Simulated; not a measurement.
Working through a rigid scan of one bond length of CH6AlClSn, SMILES [CH3][AlH][SnH2][Cl]

Program: the DFT code, driven from Python.

Typed at the interpreter:
```pycon
>>> import warnings
>>> import dft
>>> import numpy as np
>>> BASIS_SET = "def2-SVP"
>>> XC = "pbe"
>>> DISPERSION = "d3bj"
>>> warnings.simplefilter("ignore", dft.DeckWarning)
>>> ch6alclsn = (
...     dft.Crystal.molecule()
...     .atom("C", (-1.7499, 0.5419, -0.6686))
...     .atom("Al", (-0.5385, -0.843, -0.1077))
...     .atom("Sn", (1.8276, -0.1817, 0.7738))
...     .atom("Cl", (3.0908, 1.0092, -0.8927))
...     .atom("H", (-2.7438, 0.1179, -1.044))
...     .atom("H", (-2.0053, 1.2773, 0.1742))
...     .atom("H", (-1.3181, 1.1708, -1.505))
...     .atom("H", (-0.9276, -2.3579, -0.2015))
...     .atom("H", (1.6969, 0.8466, 2.248))
...     .atom("H", (2.751, -1.6323, 1.2264))
... )
>>> symbols = [site.symbol for site in ch6alclsn.cartesian_sites]
>>> start = np.array([site.position_ang for site in ch6alclsn.cartesian_sites])
>>> axis = (start[4] - start[0]) / np.linalg.norm(start[4] - start[0])
>>> moving = [4]
>>> lengths, energies = [1.007, 1.052, 1.098, 1.144, 1.19, 1.235, 1.281, 1.35], []
>>> for length in lengths:
...     xyz = start.copy()
...     xyz[moving] += (length - np.linalg.norm(start[4] - start[0])) * axis
...     point = dft.Crystal.molecule()
...     for symbol, xyz in zip(symbols, xyz):
...         point = point.atom(symbol, xyz.tolist())
...     model = point.calculation().basis(gaussian=BASIS_SET).functional(XC, dispersion=DISPERSION)
...     rep = model.run(threads=1).report
...     energies.append(rep["free_energy_ev"])
...     print(f"r = {length:6.3f} A  E = {energies[-1]:.5f} eV  <S^2> = {abs(rep['mean_field']['state']['spin_squared']):.3f}")
...
r =  1.007 A  E = -26068.87502 eV  <S^2> = 0.000
r =  1.052 A  E = -26069.02210 eV  <S^2> = 0.000
r =  1.098 A  E = -26069.07983 eV  <S^2> = 0.000
r =  1.144 A  E = -26069.06532 eV  <S^2> = 0.000
r =  1.190 A  E = -26068.99566 eV  <S^2> = 0.000
r =  1.235 A  E = -26068.88717 eV  <S^2> = 0.000
r =  1.281 A  E = -26068.74562 eV  <S^2> = 0.000
r =  1.350 A  E = -26068.49384 eV  <S^2> = 0.000
>>> fit = np.polynomial.Polynomial.fit(lengths, np.array(energies) - min(energies), 4).convert()
>>> roots = [r.real for r in fit.deriv().roots() if abs(r.imag) < 1e-9 and fit.deriv(2)(r.real) > 0]
>>> r_e = min(roots, key=lambda r: abs(r - lengths[int(np.argmin(energies))]))
>>> print(f"minimum of the fit at {r_e:.4f} A, force constant {fit.deriv(2)(r_e):.2f} eV/A^2")
minimum of the fit at 1.1103 A, force constant 31.92 eV/A^2
```

Notes:
- Total energies depend on the basis set; only differences at equal settings carry meaning.
- The rest of the molecule is held rigid at a force-field or estimated start geometry, and the basis set is modest; single-reference methods fail as a bond breaks.
- def2 sets replace the cores of elements past krypton by effective core potentials.
- The orbitals are restricted, so S² is zero by construction.
- Finished in 27 s on 1 thread of Intel(R) Xeon(R) Platinum 8259CL CPU @ 2.50GHz (Skylake/Cascade Lake), with other jobs on the host, peak memory 0.22 GiB.

(Lines on the test bed's own set-up are left out of the output.)
